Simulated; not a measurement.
# HfB: what a guessed cell relaxes into

The task: take a trial cell of HfB to zero force and stress.

Program: an electronic-structure code. Level of theory: DFT PBE, scalar-relativistic, plane waves, PAW. These are calculated values, not measurements.

## 1. The starting structure

It takes space group P6mm (No. 183, hexagonal). Conventional cell: a = 4.111 Å, b = 4.111 Å, c = 3.908 Å, α = 90.00°, β = 90.00°, γ = 120.00°. Hf (site symmetry 3m) is surrounded by 2 B at 1.93 to 1.98 Å. Around B (site symmetry 3m) lie 2 Hf at 1.93 to 1.98 Å.

Structure file:

```
Hf B
1.0
     4.11140    0.00000    0.00000
    -2.05570    3.56057    0.00000
     0.00000    0.00000    3.90839
Hf B
2 2
Direct
  0.33333 0.66667 0.24421
  0.66667 0.33333 0.24421
  0.33333 0.66667 0.73847
  0.66667 0.33333 0.73847
```

The cell is invented: random cell by space group and Wyckoff sites (P6mm, No. 183). The dimensions are guesses.

## 2. A first look at the guess

File input.yaml:

```yaml
crystal:
  lattice:
    - [4.11139636, 0.0, 0.0]
    - [-2.05569818, 3.5605737, 0.0]
    - [0.0, 0.0, 3.90839322]
  atoms:
    - { symbol: Hf, position: [0.33333333, 0.66666667, 0.24421428] }
    - { symbol: Hf, position: [0.66666667, 0.33333333, 0.24421428] }
    - { symbol: B, position: [0.33333333, 0.66666667, 0.73846559] }
    - { symbol: B, position: [0.66666667, 0.33333333, 0.73846559] }
basis:
  ecutwfc: 420
kpoints:
  mp_grid: { grid: [6, 6, 4] }
hamiltonian:
  xc: pbe
scf:
  occupations: { method: gaussian, width: 0.1 }
  lower_state_search: "off"
output:
  forces: true
  stress: true
  eigenvalues: true
```

Launch:

```
$ dft run input.yaml --threads 1 --pin off --max-ram 2560MiB --backend cpu --events-out ev --progress --plain --runs-dir out
```

Log, cut to the lines that bear on the results:

```text
[...]
SCF converged after 9 iterations
Free energy (F): -31741.196886 eV
[...]
E sigma→0 (E₀):  -31741.185246 eV
Entropy (-TS):   -0.023279 eV (-5.820 meV/atom)
Fermi energy:    17.212017 eV
[...]
--- Forces (eV/Å), atoms counted from 1 ---
  atom   1  Hf     0.00000000    -0.00000000    -0.96111518
  atom   2  Hf     0.00000000     0.00000000    -0.96111518
  atom   3  B      0.00000000    -0.00000000     0.96114150
  atom   4  B      0.00000000     0.00000000     0.96114150
[...]
--- Stress (GPa, compression-positive) ---
       26.305468      -0.000000       0.000000
        0.000000      26.305468       0.000000
        0.000000       0.000000     116.005386
  P = ⅓ Tr σ = 56.2054 GPa (562.054 kbar)
--- Band table (eV; the first three rows and the last of 21) ---
[...]
```

Run time: 3.6 s. Hardware: 1 thread of Intel Xeon Platinum 8488C (Sapphire Rapids), shared host; peak memory 0.34 GiB.

Read-out: pressure 56.2 GPa, largest force 0.96 eV/Å, gap on this mesh none (metal). A cheap, loose relaxation comes first.

## 3. Coarse relaxation

input.yaml, as its differences from that of step 2:

```diff
@@ -23 +23,6 @@
   eigenvalues: true
+relax:
+  adjacent_minimum: "off"
+  f_tol: 0.04
+  max_steps: 70
+  cell: { stress_tol: 0.4 }
```

Launch:

```
$ dft run input.yaml --threads 1 --pin off --max-ram 2560MiB --backend cpu --events-out ev --progress --plain --runs-dir out
```

Log:

```text
Warning: RAYON_NUM_THREADS=1 ignored (pool sized by the plan → 1); use --threads N
Engine: dft, x86_64-unknown-linux-gnu
Pseudopotentials: kind: paw
Pseudopotential: Hf, paw, valence charge 26, recommended cutoff 420 eV (normal), Hf.paw
Pseudopotential: B, paw, valence charge 3, recommended cutoff 420 eV (normal), B.paw
Functional definition: PBE
  parameter kappa = 0.804
  parameter beta = 0.06672455060314922
  exchange = pbe_x(kappa = kappa, mu = beta*pi^2/3)
  correlation = pbe_c(beta = beta)
Crystal: 4 atoms, lattice volume = 57.215 Å³
Basis set: ecut = 420 eV, 1117 PW (Γ), exchange–correlation on 60×60×54 points (8 copies of the dense FFT grid, shifted against one another)
Bands: 35, of which v1, the nominal top of the filled ones, is band 29 counted from 1 (28 counted from 0)
Symmetry: 12 space group operations
Space group: P6mm (ITA 183), of the structure as read, at distance tolerance 3.9e-5 Å
k-points: 21 of 144 (time reversal used)
Non-local potential: Hf, projectors of the file, l = 0: 3, l = 1: 2, l = 2: 2, l = 3: 3
Non-local potential: B, projectors of the file, l = 0: 2, l = 1: 2, l = 2: 1
PAW form: soft (Blöchl's): semilocal exchange-correlation on the pseudo side does not see the compensation charge
PAW one-centre angular grid: Hf, 590 points (default); XC on 64 Gauss nodes
PAW one-centre angular grid: B, 110 points (default); XC on 64 Gauss nodes
Initial density: superposition of atomic densities (neutral atoms: chi_scale 0, normalization atom), corrected by the library's trained network
Initial wavefunctions: pseudopotential atomic-orbital guess
Functional: x = pbe(κ = 0.804, μ = 0.2195149727645171), c = pbe(β = 0.06672455060314922)
SCF iter   1: F=—  HF=-31741.366024 eV  |F-HF|=—  |Δ(HF+E_count)|=         —  Δρ=2.00e-2  dr2=6.11e-1  ethr=1.77e-3  ⟨swp⟩=6.0  Hψ=2866  notcnv=0
preconditioner: auto → LDOS  [metal: Δε(μ)=0.056 eV  Ē_g=15.910 eV  σ=0.100 eV  W_gap=0.31  n_scr=20 (ndim 8)  ℏωp=36.1 eV  f_vac=0.047  D(μ)=2.85/eV (n_scr^D=20)  β→1.0]
SCF iter   2: F=—  HF=-31741.195542 eV  |F-HF|=—  |Δ(HF+E_count)|=   1.70e-1  Δρ=6.36e-3  dr2=2.13e-2  ethr=1.05e-3  ⟨swp⟩=2.2  Hψ=1148  notcnv=0  defer=17
SCF iter   3: F=—  HF=-31741.197433 eV  |F-HF|=—  |Δ(HF+E_count)|=   1.89e-3  Δρ=2.48e-3  dr2=4.54e-3  ethr=3.68e-5  ⟨swp⟩=2.7  Hψ=1454  notcnv=0  defer=17
SCF iter   4: F=—  HF=-31741.197162 eV  |F-HF|=—  |Δ(HF+E_count)|=   2.72e-4  Δρ=1.51e-3  dr2=1.23e-3  ethr=7.83e-6  ⟨swp⟩=2.1  Hψ=1377  notcnv=0  defer=17
SCF iter   5: F=—  HF=-31741.196813 eV  |F-HF|=—  |Δ(HF+E_count)|=   3.48e-4  Δρ=6.60e-4  dr2=2.09e-4  ethr=2.12e-6  ⟨swp⟩=2.1  Hψ=1330  notcnv=0  defer=17
SCF iter   6: F=—  HF=-31741.196864 eV  |F-HF|=—  |Δ(HF+E_count)|=   5.07e-5  Δρ=2.99e-4  dr2=2.11e-5  ethr=3.60e-7  ⟨swp⟩=2.6  Hψ=1280  notcnv=0  defer=17
SCF iter   7: F=—  HF=-31741.196884 eV  |F-HF|=—  |Δ(HF+E_count)|=   2.05e-5  Δρ=1.48e-4  dr2=1.15e-5  ethr=3.63e-8  ⟨swp⟩=2.5  Hψ=1335  notcnv=0  defer=17
SCF iter   8: F=—  HF=-31741.196885 eV  |F-HF|=—  |Δ(HF+E_count)|=   6.06e-7  Δρ=5.16e-5  dr2=5.41e-7  ethr=1.98e-8  ⟨swp⟩=2.2  Hψ=965  notcnv=0  defer=17
SCF iter   9: F=-31741.196886 eV  HF=-31741.196886 eV  |F-HF|=2.67e-8  |Δ(HF+E_count)|=   6.34e-7  Δρ=1.29e-5  dr2=3.74e-8  ethr=1.72e-10  ⟨swp⟩=11.7  Hψ=4577  notcnv=0
SCF 1 converged in 9 iterations: F = -31741.196886 eV  dr2 = 3.74e-8
relax step   1: F+E_penalty+E_count = -31741.19688555 eV  Δ(F+E_penalty+E_count) = +0.000e0 eV  max|allowed force component| = 9.611e-1 eV/Å  Δτ_max = 0.0000 Å  P = +56.205 GPa  Ω = 57.215 Å³  (9 SCF iters, dr2 threshold 1.00e-7 eV, accepted)
Crystal: 4 atoms, lattice volume = 61.977 Å³
Basis set: ecut = 420 eV, 1183 PW (Γ), exchange–correlation on 60×60×54 points (8 copies of the dense FFT grid, shifted against one another)
Initial density: handed on by an earlier stage of this run
Initial wavefunctions: those handed on with the density
iter 1 solved again at ethr=1.55e-4 eV; its pass at ethr=3.10e-3 eV (dr2=8.99e-2 eV) is discarded
SCF iter   1: F=—  HF=-31743.166606 eV  |F-HF|=—  |Δ(HF+E_count)|=         —  Δρ=1.14e-2  dr2=9.34e-2  ethr=1.55e-4  ⟨swp⟩=2.0  Hψ=3843  notcnv=0
preconditioner: auto → LDOS  [metal: Δε(μ)=0.010 eV  Ē_g=15.650 eV  σ=0.100 eV  W_gap=0.05  n_scr=20 (ndim 8)  ℏωp=34.7 eV  f_vac=0.068  D(μ)=4.86/eV (n_scr^D=58)  β→1.0]
SCF iter   2: F=—  HF=-31743.141789 eV  |F-HF|=—  |Δ(HF+E_count)|=   2.48e-2  Δρ=5.17e-3  dr2=1.50e-2  ethr=1.55e-4  ⟨swp⟩=2.4  Hψ=1475  notcnv=0
SCF iter   3: F=—  HF=-31743.140636 eV  |F-HF|=—  |Δ(HF+E_count)|=   1.15e-3  Δρ=2.98e-3  dr2=4.62e-3  ethr=2.59e-5  ⟨swp⟩=2.6  Hψ=1561  notcnv=0  defer=1
SCF iter   4: F=—  HF=-31743.135690 eV  |F-HF|=—  |Δ(HF+E_count)|=   4.95e-3  Δρ=1.25e-3  dr2=1.01e-3  ethr=7.96e-6  ⟨swp⟩=2.0  Hψ=1357  notcnv=0  defer=1
SCF iter   5: F=—  HF=-31743.135200 eV  |F-HF|=—  |Δ(HF+E_count)|=   4.90e-4  Δρ=4.49e-4  dr2=1.07e-4  ethr=1.74e-6  ⟨swp⟩=2.0  Hψ=1274  notcnv=0  defer=1
SCF iter   6: F=—  HF=-31743.135176 eV  |F-HF|=—  |Δ(HF+E_count)|=   2.37e-5  Δρ=1.22e-4  dr2=9.71e-6  ethr=1.85e-7  ⟨swp⟩=2.0  Hψ=1342  notcnv=0  defer=1
SCF iter   7: F=—  HF=-31743.135177 eV  |F-HF|=—  |Δ(HF+E_count)|=   8.48e-7  Δρ=4.57e-5  dr2=7.04e-7  ethr=1.67e-8  ⟨swp⟩=2.0  Hψ=1266  notcnv=0  defer=1
SCF iter   8: F=-31743.135177 eV  HF=-31743.135177 eV  |F-HF|=4.71e-8  |Δ(HF+E_count)|=   4.76e-7  Δρ=1.65e-5  dr2=7.24e-8  ethr=6.90e-10  ⟨swp⟩=7.3  Hψ=3518  notcnv=0
SCF 2 converged in 8 iterations: F = -31743.135177 eV  dr2 = 7.24e-8
relax step   2: F+E_penalty+E_count = -31743.13517747 eV  Δ(F+E_penalty+E_count) = -1.938e0 eV  max|allowed force component| = 4.318e-1 eV/Å  Δτ_max = 0.0047 Å  P = +38.010 GPa  Ω = 61.977 Å³  energy of the carried Pulay correction = -4.378e-3 eV  (8 SCF iters, dr2 threshold 4.00e-7 eV, accepted)
Crystal: 4 atoms, lattice volume = 67.827 Å³
Basis set: ecut = 420 eV, 1317 PW (Γ), exchange–correlation on 60×60×54 points (8 copies of the dense FFT grid, shifted against one another)
iter 1 solved again at ethr=1.31e-4 eV; its pass at ethr=3.10e-3 eV (dr2=7.61e-2 eV) is discarded
SCF iter   1: F=—  HF=-31744.515421 eV  |F-HF|=—  |Δ(HF+E_count)|=         —  Δρ=9.04e-3  dr2=7.66e-2  ethr=1.31e-4  ⟨swp⟩=2.0  Hψ=4062  notcnv=0
preconditioner: auto → LDOS  [metal: Δε(μ)=0.010 eV  Ē_g=15.443 eV  σ=0.100 eV  W_gap=0.06  n_scr=20 (ndim 8)  ℏωp=33.1 eV  f_vac=0.076  D(μ)=4.28/eV (n_scr^D=40)  β→1.0]
SCF iter   2: F=—  HF=-31744.494654 eV  |F-HF|=—  |Δ(HF+E_count)|=   2.08e-2  Δρ=4.01e-3  dr2=1.15e-2  ethr=1.31e-4  ⟨swp⟩=2.0  Hψ=1451  notcnv=0
SCF iter   3: F=—  HF=-31744.495567 eV  |F-HF|=—  |Δ(HF+E_count)|=   9.13e-4  Δρ=2.71e-3  dr2=3.43e-3  ethr=1.99e-5  ⟨swp⟩=2.2  Hψ=1418  notcnv=0
SCF iter   4: F=—  HF=-31744.490852 eV  |F-HF|=—  |Δ(HF+E_count)|=   4.72e-3  Δρ=7.54e-4  dr2=4.52e-4  ethr=5.91e-6  ⟨swp⟩=2.6  Hψ=1556  notcnv=0
SCF iter   5: F=—  HF=-31744.490875 eV  |F-HF|=—  |Δ(HF+E_count)|=   2.35e-5  Δρ=2.16e-4  dr2=3.09e-5  ethr=7.79e-7  ⟨swp⟩=2.0  Hψ=1267  notcnv=0
SCF iter   6: F=—  HF=-31744.490856 eV  |F-HF|=—  |Δ(HF+E_count)|=   1.92e-5  Δρ=8.50e-5  dr2=3.52e-6  ethr=5.33e-8  ⟨swp⟩=2.0  Hψ=1339  notcnv=0
SCF iter   7: F=-31744.490859 eV  HF=-31744.490858 eV  |F-HF|=1.72e-7  |Δ(HF+E_count)|=   2.40e-6  Δρ=2.99e-5  dr2=2.90e-7  ethr=6.90e-10  ⟨swp⟩=5.6  Hψ=3947  notcnv=0
SCF 3 converged in 7 iterations: F = -31744.490859 eV  dr2 = 2.90e-7
relax step   3: F+E_penalty+E_count = -31744.49085852 eV  Δ(F+E_penalty+E_count) = -1.356e0 eV  max|allowed force component| = 1.643e-1 eV/Å  Δτ_max = 0.0033 Å  P = +24.437 GPa  Ω = 67.827 Å³  energy of the carried Pulay correction = -9.302e-3 eV  (7 SCF iters, dr2 threshold 4.00e-7 eV, accepted)
[... from here on, the SCF cycles and remarks between the steps are left out ...]
relax step   4: F+E_penalty+E_count = -31745.41092096 eV  Δ(F+E_penalty+E_count) = -9.201e-1 eV  max|allowed force component| = 4.447e-2 eV/Å  Δτ_max = 0.0021 Å  P = +10.230 GPa  Ω = 76.328 Å³  energy of the carried Pulay correction = -1.570e-2 eV  (8 SCF iters, dr2 threshold 4.00e-7 eV, accepted)
relax step   5: F+E_penalty+E_count = -31745.69348280 eV  Δ(F+E_penalty+E_count) = -2.826e-1 eV  max|allowed force component| = 4.736e-3 eV/Å  Δτ_max = 0.0010 Å  P = +2.021 GPa  Ω = 84.074 Å³  energy of the carried Pulay correction = -2.087e-2 eV  (7 SCF iters, dr2 threshold 4.00e-7 eV, accepted)
relax step   6: F+E_penalty+E_count = -31745.70242591 eV  Δ(F+E_penalty+E_count) = -8.943e-3 eV  max|allowed force component| = 2.661e-4 eV/Å  Δτ_max = 0.0002 Å  P = -0.879 GPa  Ω = 88.523 Å³  energy of the carried Pulay correction = -2.360e-2 eV  (7 SCF iters, dr2 threshold 4.00e-7 eV, accepted)
relax step   7: F+E_penalty+E_count = -31745.70974696 eV  Δ(F+E_penalty+E_count) = -7.321e-3 eV  max|allowed force component| = 9.930e-4 eV/Å  Δτ_max = 0.0000 Å  P = +0.042 GPa  Ω = 86.920 Å³  energy of the carried Pulay correction = -2.263e-2 eV  (6 SCF iters, dr2 threshold 4.00e-7 eV, accepted)
relax step   8: F+E_penalty+E_count = -31745.82762187 eV  Δ(F+E_penalty+E_count) = -1.179e-1 eV  max|allowed force component| = 9.329e-4 eV/Å  Δτ_max = 0.0000 Å  P = +1.928 GPa  Ω = 86.920 Å³  stress off target by 2.68e0 GPa  SCF on the basis re-selected at this cell (its energy is not comparable with the rows above)  (9 SCF iters)
relax step   9: F+E_penalty+E_count = -31745.84447746 eV  Δ(F+E_penalty+E_count) = -1.686e-2 eV  max|allowed force component| = 5.862e-4 eV/Å  Δτ_max = 0.0000 Å  P = +0.345 GPa  Ω = 89.577 Å³  energy of the carried Pulay correction = -1.247e-3 eV  (6 SCF iters, dr2 threshold 4.00e-7 eV, accepted)
relax step  10: F+E_penalty+E_count = -31745.84541657 eV  Δ(F+E_penalty+E_count) = -9.391e-4 eV  max|allowed force component| = 1.442e-4 eV/Å  Δτ_max = 0.0000 Å  P = +0.090 GPa  Ω = 90.324 Å³  energy of the carried Pulay correction = -1.631e-3 eV  (6 SCF iters, dr2 threshold 4.00e-7 eV, accepted)
iter 1 solved again at ethr=7.79e-8 eV; its pass at ethr=3.10e-3 eV (dr2=4.52e-5 eV) is discarded
SCF iter   1: F=—  HF=-31745.847026 eV  |F-HF|=—  |Δ(HF+E_count)|=         —  Δρ=6.12e-5  dr2=5.62e-7  ethr=7.79e-8  ⟨swp⟩=3.9  Hψ=4586  notcnv=0
preconditioner: auto → LDOS  [metal: Δε(μ)=0.026 eV  Ē_g=10.267 eV  σ=0.100 eV  W_gap=0.15  n_scr=20 (ndim 8)  ℏωp=25.3 eV  f_vac=0.102  D(μ)=5.91/eV (n_scr^D=70)  β→1.0]
SCF iter   2: F=—  HF=-31745.847042 eV  |F-HF|=—  |Δ(HF+E_count)|=   1.63e-5  Δρ=4.47e-5  dr2=1.69e-6  ethr=9.69e-10  ⟨swp⟩=3.0  Hψ=1618  notcnv=0
SCF iter   3: F=—  HF=-31745.847040 eV  |F-HF|=—  |Δ(HF+E_count)|=   2.47e-6  Δρ=1.02e-5  dr2=4.08e-8  ethr=9.69e-10  ⟨swp⟩=3.0  Hψ=1537  notcnv=0
SCF iter   4: F=—  HF=-31745.847040 eV  |F-HF|=—  |Δ(HF+E_count)|=   6.84e-9  Δρ=4.32e-6  dr2=7.03e-9  ethr=7.03e-11  ⟨swp⟩=2.0  Hψ=1349  notcnv=0
SCF iter   5: F=—  HF=-31745.847040 eV  |F-HF|=—  |Δ(HF+E_count)|=   8.83e-9  Δρ=2.65e-6  dr2=5.04e-9  ethr=4.41e-12  ⟨swp⟩=5.7  Hψ=3195  notcnv=0
SCF iter   6: F=-31745.847040 eV  HF=-31745.847040 eV  |F-HF|=5.53e-10  |Δ(HF+E_count)|=   1.20e-9  Δρ=1.19e-6  dr2=6.14e-10  ethr=4.41e-12  ⟨swp⟩=3.0  Hψ=2947  notcnv=0
SCF 11 converged in 6 iterations: F = -31745.847040 eV  dr2 = 6.14e-10
relax step  11: F+E_penalty+E_count = -31745.84703960 eV  Δ(F+E_penalty+E_count) = -1.623e-3 eV  max|allowed force component| = 4.380e-4 eV/Å  Δτ_max = 0.0000 Å  P = +0.083 GPa  Ω = 90.324 Å³  stress off target by 1.02e-1 GPa  SCF on the basis re-selected at this cell (its energy is not comparable with the rows above)  (6 SCF iters)
basis re-selected at this cell: Δ(F+E_penalty+E_count) = -1.623e-3 eV, ΔP = -0.007 GPa vs the last step (what re-selecting the basis moved, of the pressure what is left beyond the Pulay correction that the steps carried, after the strain that the cell walked since its last selection, with what the two solves' SCF thresholds leave and, on support functions, any second-order correction that the steps lacked; it is no measure of the basis error at this ecutwfc). This SCF's stress stands 1.02e-1 GPa from its target on what of the cell is left free (relax.cell.stress_tol is 4.00e-1 GPa) and its largest allowed force component is 4.38e-4 eV/Å (relax.f_tol is 4.00e-2 eV/Å): within both
SCF converged after 6 iterations
Free energy (F): -31745.847040 eV
Harris-Foulkes:  -31745.847040 eV  (|F-HF|=5.53e-10)
Internal energy: -31745.817485 eV  (E = F + TS)
E sigma→0 (E₀):  -31745.832262 eV
Entropy (-TS):   -0.029555 eV (-7.389 meV/atom)
Fermi energy:    9.649258 eV
--- Per-component energies (eV) ---
  E_band       = -409.628049
  E_kinetic    = 933.422488
  E_local      = -15008.013258  (includes V_loc(G=0)·N_el)
  E_nonlocal   = -2459.259416
  E_hartree    = 6946.612101
  E_xc         = -658.377652
  E_vxc        = -600.383788  (∫ρ·V_xc dr)
  E_paw        = -14015.361366  (= ΣΔE_a)
  E_vpaw       = 2831.380605  (= ΣTr[D̂ρ^β])
  E_aug_tail   = -0.000006  (compensation charges beyond the density's cutoff)
  E_ewald      = -7484.840376
  E_smearing   = -0.029555  (= −TS)
  E_closure    = 0.000000  (closes the sum)
  Σ components = -31745.847040   (vs F -31745.847040, Δ=0.00e0)
--- Forces (eV/Å), atoms counted from 1 ---
  atom   1  Hf     0.00000000    -0.00000000    -0.00043608
  atom   2  Hf    -0.00000000     0.00000000    -0.00043608
  atom   3  B      0.00000000    -0.00000000     0.00043995
  atom   4  B     -0.00000000     0.00000000     0.00043995
  max |Σ_I F_I| component: 7.74e-6 eV/Å
--- Stress (GPa, compression-positive) ---
        0.101667       0.000000       0.000000
        0.000000       0.101667       0.000000
        0.000000       0.000000       0.044452
  P = ⅓ Tr σ = 0.0826 GPa (0.826 kbar)
--- Band table (eV; the first three rows and the last of 21) ---
  k-point 0: bands = ["-51.9924", "-51.7970", "-21.2705", "-21.2705", "-20.5989", "-20.3072", "-20.2299", "-20.2299", "-2.0633", "-2.0470", "-1.9126", "-1.9126", "-1.9050", "-1.9023", "-1.8863", "-1.8863", "-1.8460", "-1.8460", "-1.8266", "-1.7961", "-1.7961", "-1.7707", "1.6188", "6.0022", "6.8829", "9.2026", "9.2026", "9.2533", "10.2650", "10.2650", "10.2831", "10.2831", "12.0014", "12.0014", "12.4868"]
  k-point 1: bands = ["-51.9924", "-51.7970", "-21.2700", "-21.2700", "-20.6012", "-20.3074", "-20.2296", "-20.2296", "-2.0632", "-2.0470", "-1.9128", "-1.9128", "-1.9050", "-1.9023", "-1.8865", "-1.8865", "-1.8443", "-1.8443", "-1.8288", "-1.7952", "-1.7952", "-1.7717", "2.1527", "6.3068", "6.5625", "8.2223", "8.2883", "8.2883", "10.4093", "10.4093", "10.7378", "11.1080", "11.1080", "12.0158", "12.0158"]
  k-point 2: bands = ["-51.9924", "-51.7970", "-21.2696", "-21.2696", "-20.6035", "-20.3076", "-20.2294", "-20.2294", "-2.0632", "-2.0470", "-1.9130", "-1.9130", "-1.9050", "-1.9023", "-1.8867", "-1.8867", "-1.8426", "-1.8426", "-1.8309", "-1.7944", "-1.7944", "-1.7728", "3.0953", "4.9955", "7.8191", "7.8191", "7.8371", "7.8767", "8.6236", "10.7361", "10.7361", "11.1857", "11.1857", "11.2965", "11.2965"]
  k-point 20: bands = ["-51.8954", "-51.8954", "-21.3996", "-20.7604", "-20.7604", "-20.4567", "-20.4567", "-20.0805", "-1.9856", "-1.9856", "-1.9789", "-1.9789", "-1.9348", "-1.9028", "-1.9028", "-1.8621", "-1.8485", "-1.8136", "-1.8136", "-1.7974", "-1.7974", "-1.7864", "4.5400", "4.5400", "6.6230", "7.0066", "7.0066", "8.1875", "9.5430", "9.5430", "10.6322", "10.6322", "12.1775", "13.0549", "13.0549"]
--- Relaxed structure (9 steps of the walk, 9 accepted, 2 SCFs on fresh bases) ---
  F+E_penalty+E_count = -31745.84703960 eV   max|allowed force component| = 4.380e-4 eV/Å   (the final SCF, on the basis selected at the relaxed cell)
  cell:  # Å, volume = 90.3237 Å³
    - [4.720828351593907, 4.542996318858967e-33, 2.1919098960749736e-32]
    - [-2.3604141757969535, 4.088357279386139, 2.2770910990827688e-17]
    - [1.0418413864618042e-32, 2.4995318653261323e-17, 4.679879267307136]
  atoms:
    - { symbol: Hf, position: [0.3333333333333333, 0.6666666666666666, 0.24134449658951193] }
    - { symbol: Hf, position: [0.6666666666666666, 0.3333333333333333, 0.24134449658951193] }
    - { symbol: B, position: [0.3333333333333333, 0.6666666666666666, 0.741335373410488] }
    - { symbol: B, position: [0.6666666666666666, 0.3333333333333333, 0.741335373410488] }
```

Run time: 45 s. Hardware: 1 thread of Intel Xeon Platinum 8488C (Sapphire Rapids), shared host; peak memory 0.39 GiB.

Relaxation path:

| step | E - E(step 1) (eV/cell) | largest force component (eV/Å) | pressure (GPa) | volume (Å³) |
| --- | --- | --- | --- | --- |
| 1 | 0.0000 | 0.9611 | 56.21 | 57.21 |
| 2 | -1.9383 | 0.4318 | 38.01 | 61.98 |
| 3 | -3.2940 | 0.1643 | 24.44 | 67.83 |
| 4 | -4.2140 | 0.0445 | 10.23 | 76.33 |
| 5 | -4.4966 | 0.0047 | 2.02 | 84.07 |
| 6 | -4.5055 | 0.0003 | -0.88 | 88.52 |
| 7 | -4.5129 | 0.0010 | 0.04 | 86.92 |
| 8 | -4.6307 | 0.0009 | 1.93 | 86.92 |
| 9 | -4.6476 | 0.0006 | 0.35 | 89.58 |
| 10 | -4.6485 | 0.0001 | 0.09 | 90.32 |
| 11 | -4.6502 | 0.0004 | 0.08 | 90.32 |

Step 1 is the start. Steps 8, 11 each repeat the geometry before them on a plane-wave basis chosen anew, so the energy can jump there without any move.

|  | before | after | change |
| --- | --- | --- | --- |
| a (Å) | 4.111 | 4.721 | +14.8 % |
| b (Å) | 4.111 | 4.721 | +14.8 % |
| c (Å) | 3.908 | 4.680 | +19.7 % |
| volume (Å³/atom) | 14.30 | 22.58 | +57.9 % |
| shortest distance (Å) | 1.932 | 2.340 | +21.1 % |
| space group (0.01 Å) | P6mm | P6/mmm | changed |

(Continued in part 2 of 2.)
